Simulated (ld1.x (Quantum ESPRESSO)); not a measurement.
**A PAW potential for bromine, from input to tests**

Aim: build the potential from the settings below, then test how well it stands in for the atom: other configurations, scattering, ghost states and the plane-wave cutoff that it needs.

Program: ld1.x (Quantum ESPRESSO) 7.5. Reference atom: PBEsol, scalar-relativistic, spherical and spin-unpolarised. All values are calculated.

## Step 1: The atom and the settings

Typed settings, in words:

```
element                 : bromine (Br, Z = 35)
type                    : PAW
frozen core             : [Ne]
valence charge          : 25
reference configuration : 3s2 3p6 3d10 4s2 4p5
partial waves           : 3s (bound): rcut 0.95, rcutus 1.10 bohr; 4s (bound): rcut 0.95, rcutus 1.10 bohr; 3p (bound): rcut 0.75, rcutus 0.85 bohr; 4p (bound): rcut 0.75, rcutus 0.85 bohr; 3d (bound): rcut 0.45, rcutus 0.60 bohr; 3d channel at -3.2 Ry: rcut 0.45, rcutus 0.60 bohr; 4f channel at -0.05 Ry: rcut 1.00, rcutus 1.05 bohr
local potential         : all-electron potential smoothed inside 0.60 bohr (lloc = -1)
core correction         : a·sin(br)/r model core inside 0.45 bohr
augmentation charge     : BESSEL, radius 0.50 bohr
```

The outer shells as boxes (Hund's rule for the drawing; the calculation is spin-unpolarised):

```
[Ne] core
3s [↑↓]
3p [↑↓][↑↓][↑↓]
3d [↑↓][↑↓][↑↓][↑↓][↑↓]
4s [↑↓]
4p [↑↓][↑↓][↑ ]
```

The nodes and maxima of the atom's own shells, from an earlier all-electron run, set the scale for the radii.

All-electron outer shells of the reference configuration (PBEsol, scalar-relativistic, ld1.x):

```json
{"shell": "2s", "level (eV)": "-1731.82", "outermost node (bohr)": "0.06", "outermost maximum (bohr)": "0.16"}
{"shell": "2p", "level (eV)": "-1527.86", "outermost node (bohr)": "–", "outermost maximum (bohr)": "0.13"}
{"shell": "3s", "level (eV)": "-237.63", "outermost node (bohr)": "0.23", "outermost maximum (bohr)": "0.48"}
{"shell": "3p", "level (eV)": "-173.26", "outermost node (bohr)": "0.21", "outermost maximum (bohr)": "0.48"}
{"shell": "3d", "level (eV)": "-66.71", "outermost node (bohr)": "–", "outermost maximum (bohr)": "0.43"}
{"shell": "4s", "level (eV)": "-20.13", "outermost node (bohr)": "0.67", "outermost maximum (bohr)": "1.41"}
{"shell": "4p", "level (eV)": "-7.85", "outermost node (bohr)": "0.70", "outermost maximum (bohr)": "1.66"}
```

## Step 2: The generation run

Br.in reads:

```
 &input
   title='Br', zed=35., rel=1, dft='PBESOL', iswitch=3,
   config='[Ar] 3d10 4s2 4p5 4f-2',
   nld=4, rlderiv=1.20, eminld=-19.0, emaxld=5.0, deld=0.04
 /
 &inputp
   pseudotype=3, lpaw=.true., tm=.true., lloc=-1, rcloc=0.60,
   nlcc=.true., rcore=0.45,
   which_augfun='BESSEL', rmatch_augfun=0.50,
   file_pseudopw='Br.UPF', file_wfcaegen='ae.wfc', file_wfcncgen='nc.wfc', file_beta='beta', file_chi='chi', file_wfcusgen='us.wfc'
 /
7
3S  1  0   2.00   0.00  0.95  1.10  0.0
4S  2  0   2.00   0.00  0.95  1.10  0.0
3P  2  1   6.00   0.00  0.75  0.85  0.0
4P  3  1   5.00   0.00  0.75  0.85  0.0
3D  3  2  10.00   0.00  0.45  0.60  0.0
3D  3  2   0.00  -3.20  0.45  0.60  0.0
4F  4  3  -2.00  -0.05  1.00  1.05  0.0
 &test
   configts(1)='3s2 3p6 3d10 4s2 4p5'
 /
```

Run with:

```
$ ld1.x < Br.in > Br.out
```

Output in Br.out (without the banner and most projector matrices):

```text
     Program LD1 v.7.5

     !!!!!!!!!!!!!!!!!!! WARNING !!!!!!!!!!!!!!!!!!!!!!!
     Message from routine ld1_readin:
     US requires at least two energies per channel 4F
     !!!!!!!!!!!!!!!!!!!!!!!!!!!!!!!!!!!!!!!!!!!!!!!!!!!
     --------------------------- All-electron run ----------------------------

     Br
     scalar relativistic calculation

     atomic number is 35.00
     dft =PBESOL   lsd =0 sic =0 latt =0  beta=0.20 tr2=1.0E-14
     Exchange-correlation= PBESOL
                           (   1   4  10   8   0   0   0)
     mesh =1213 r(mesh) =  98.95369 a.u. xmin = -7.00 dx = 0.01250
     1 Ry =  13.60569312 eV, c = 137.03599908

     n l     nl                  e(Ry)          e(Ha)          e(eV)
     1 0     1S 1( 2.00)      -978.1205      -489.0602    -13308.0068
     2 0     2S 1( 2.00)      -127.2866       -63.6433     -1731.8218
     2 1     2P 1( 6.00)      -112.2954       -56.1477     -1527.8567
     3 0     3S 1( 2.00)       -17.4656        -8.7328      -237.6322
     3 1     3P 1( 6.00)       -12.7341        -6.3670      -173.2562
     3 2     3D 1(10.00)        -4.9033        -2.4516       -66.7125
     4 0     4S 1( 2.00)        -1.4798        -0.7399       -20.1335
     4 1     4P 1( 5.00)        -0.5773        -0.2887        -7.8550

     final scf error:  7.3E-15 reached in  39 iterations

     Etot =   -5209.380599 Ry,   -2604.690299 Ha,  -70877.233786 eV

     Ekin =    5321.606074 Ry,    2660.803037 Ha,   72404.139159 eV
     Encl =  -12565.313761 Ry,   -6282.656881 Ha, -170959.803029 eV
     Eh   =    2215.008365 Ry,    1107.504183 Ha,   30136.724081 eV
     Exc  =    -180.681276 Ry,     -90.340638 Ha,   -2458.293996 eV

     normalization and overlap integrals

     s(1S/1S) =  1.000000  <r> =   0.0428  <r2> =    0.0025  r(max) =   0.0279
     s(2S/2S) =  1.000000  <r> =   0.1897  <r2> =    0.0424  r(max) =   0.1584
     s(2P/2P) =  1.000000  <r> =   0.1655  <r2> =    0.0335  r(max) =   0.1280
     s(3S/3S) =  1.000000  <r> =   0.5519  <r2> =    0.3504  r(max) =   0.4817
     s(3P/3P) =  1.000000  <r> =   0.5645  <r2> =    0.3734  r(max) =   0.4817
     s(3D/3D) =  1.000000  <r> =   0.5906  <r2> =    0.4330  r(max) =   0.4305
     s(4S/4S) =  1.000000  <r> =   1.6743  <r2> =    3.2196  r(max) =   1.4115
     s(4P/4P) =  1.000000  <r> =   2.1020  <r2> =    5.2139  r(max) =   1.6606

     ------------------------ End of All-electron run ------------------------

     --------------------- Generating PAW atomic setup --------------------

      Generating local potential from pseudized AE potential:
      Matching radius rcloc =   0.6000

      Local pseudo, rcloc= 0.603 Estimated cut-off energy=    66.78 Ry

      Computing core charge for nlcc:

       r > 0.45 : true rho core
       r < 0.45 : rho core = a sin(br)/r    a=   4.78  b=   6.26

      Integrated core pseudo-charge :   0.40
      Wfc-us  3S rcutus= 1.099  Estimated cut-off energy=    47.15 Ry
      Wfc-us  4S rcutus= 1.099  Estimated cut-off energy=    97.69 Ry
      Wfc-us  3P rcutus= 0.856  Estimated cut-off energy=   113.98 Ry
      Wfc-us  4P rcutus= 0.856  Estimated cut-off energy=   209.81 Ry
      Wfc-us  3D rcutus= 0.603  Estimated cut-off energy=   312.85 Ry
      Wfc-us  3D rcutus= 0.603  Estimated cut-off energy=   318.85 Ry
      Wfc-us  4F rcutus= 1.046  Estimated cut-off energy=   128.41 Ry

     Required augmentation: BESSEL   radius:    0.500000
     Suggested rho cutoff for augmentation: 618.03 Ry

     Estimated PAW energy = -943.958952 Ryd

     The PAW screened D coefficients
    12.98239    23.38299     0.00000     0.00000     0.00000     0.00000
     0.00000
    23.38299    22.29783     0.00000     0.00000     0.00000     0.00000
     0.00000
     0.00000     0.00000     2.15558     3.14765     0.00000     0.00000
     0.00000
     0.00000     0.00000     3.14765     1.18896     0.00000     0.00000
     0.00000
     0.00000     0.00000     0.00000     0.00000    -5.77194    -3.76683
     0.00000
     0.00000     0.00000     0.00000     0.00000    -3.76683    -2.45426
     0.00000
     0.00000     0.00000     0.00000     0.00000     0.00000     0.00000
    -0.02012

     The PAW descreened D coefficients (US)
    23.18759    -8.92730     0.00000     0.00000     0.00000     0.00000
     0.00000
    -8.92730   -14.57009     0.00000     0.00000     0.00000     0.00000
     0.00000
     0.00000     0.00000    11.45205    -2.10957     0.00000     0.00000
     0.00000
     0.00000     0.00000    -2.10957    -3.24766     0.00000     0.00000
     0.00000
     0.00000     0.00000     0.00000     0.00000     4.33063     3.08116
     0.00000
     0.00000     0.00000     0.00000     0.00000     3.08116     2.18479
     0.00000
     0.00000     0.00000     0.00000     0.00000     0.00000     0.00000
    -0.31754

     ------------------- End of pseudopotential generation -------------------

     [... the all-electron block is printed once more ...]


     Computing logarithmic derivative in   1.20734
     Computing logarithmic derivative in   1.20734
     Computing the partial wave expansion
     R is outside the sphere for l=    0 j= 0.00
     R is outside the sphere for l=    0 j= 0.00
     R is outside the sphere for l=    1 j= 0.00
     R is outside the sphere for l=    1 j= 0.00
     R is outside the sphere for l=    2 j= 0.00
     R is outside the sphere for l=    2 j= 0.00
     R is outside the sphere for l=    3 j= 0.00

     ---------------------- Testing the pseudopotential ----------------------

     Br
     scalar relativistic calculation

     atomic number is 35.00   valence charge is 25.00
     dft = SLA  PW   PSX  PSC   lsd =0 sic =0 latt =0  beta=0.20 tr2=1.0E-14
     mesh =1213 r(mesh) =  98.95369 xmin = -7.00 dx = 0.01250

     n l     nl             e AE (Ry)        e PS (Ry)    De AE-PS (Ry)
     1 0     3S   1( 2.00)      -17.46564      -17.46511       -0.00054
     2 1     3P   1( 6.00)      -12.73409      -12.73357       -0.00052
     3 2     3D   1(10.00)       -4.90328       -4.90290       -0.00039
     2 0     4S   1( 2.00)       -1.47978       -1.47975       -0.00003
     3 1     4P   1( 5.00)       -0.57733       -0.57727       -0.00007

     eps = 4.3E-15  iter = 12

     Etot =   -5209.380599 Ry,   -2604.690299 Ha,  -70877.233786 eV
     Etotps =  -943.959829 Ry,    -471.979915 Ha,  -12843.227760 eV

     Ekin =     909.363458 Ry,     454.681729 Ha,   12372.520150 eV
     Encl =   -2358.190654 Ry,   -1179.095327 Ha,  -32084.818365 eV
     Ehrt =     685.550072 Ry,     342.775036 Ha,    9327.383895 eV
     Ecxc =    -180.682705 Ry,     -90.341353 Ha,   -2458.313440 eV
     (Ecc =      -0.696765 Ry,      -0.348383 Ha,      -9.479976 eV)

     ---------------------- End of pseudopotential test ----------------------
```

Run time: 2.6 s. Hardware: 1 thread of Intel Xeon 6975P-C, shared host. (Generation and the later configuration tests together.)

Partial waves on a coarse radial grid (AE all-electron, PS pseudo):

| r (bohr) | 4s AE | 4s PS |
| --- | --- | --- |
| 0.055 | -0.0014 | 0.3250 |
| 0.110 | -0.2524 | 0.6247 |
| 0.165 | -0.2127 | 0.8766 |
| 0.220 | -0.0161 | 1.0629 |
| 0.275 | 0.1944 | 1.1724 |
| 0.330 | 0.3467 | 1.2012 |
| 0.385 | 0.4205 | 1.1531 |
| 0.440 | 0.4215 | 1.0377 |
| 0.495 | 0.3661 | 0.8702 |
| 0.550 | 0.2720 | 0.6681 |
| 0.605 | 0.1548 | 0.4497 |
| 0.660 | 0.0268 | 0.2315 |
| 0.715 | -0.1029 | 0.0270 |
| 0.770 | -0.2280 | -0.1549 |
| 0.825 | -0.3444 | -0.3096 |
| 0.880 | -0.4495 | -0.4368 |
| 0.935 | -0.5422 | -0.5395 |
| 0.990 | -0.6219 | -0.6220 |
| 1.045 | -0.6890 | -0.6892 |
| 1.100 | -0.7441 | -0.7441 |
| 1.155 | -0.7878 | -0.7878 |
| 1.210 | -0.8212 | -0.8212 |
| 1.265 | -0.8452 | -0.8452 |
| 1.320 | -0.8608 | -0.8608 |
| 1.375 | -0.8690 | -0.8690 |
| 1.430 | -0.8707 | -0.8707 |

[end of part 1 of 2]
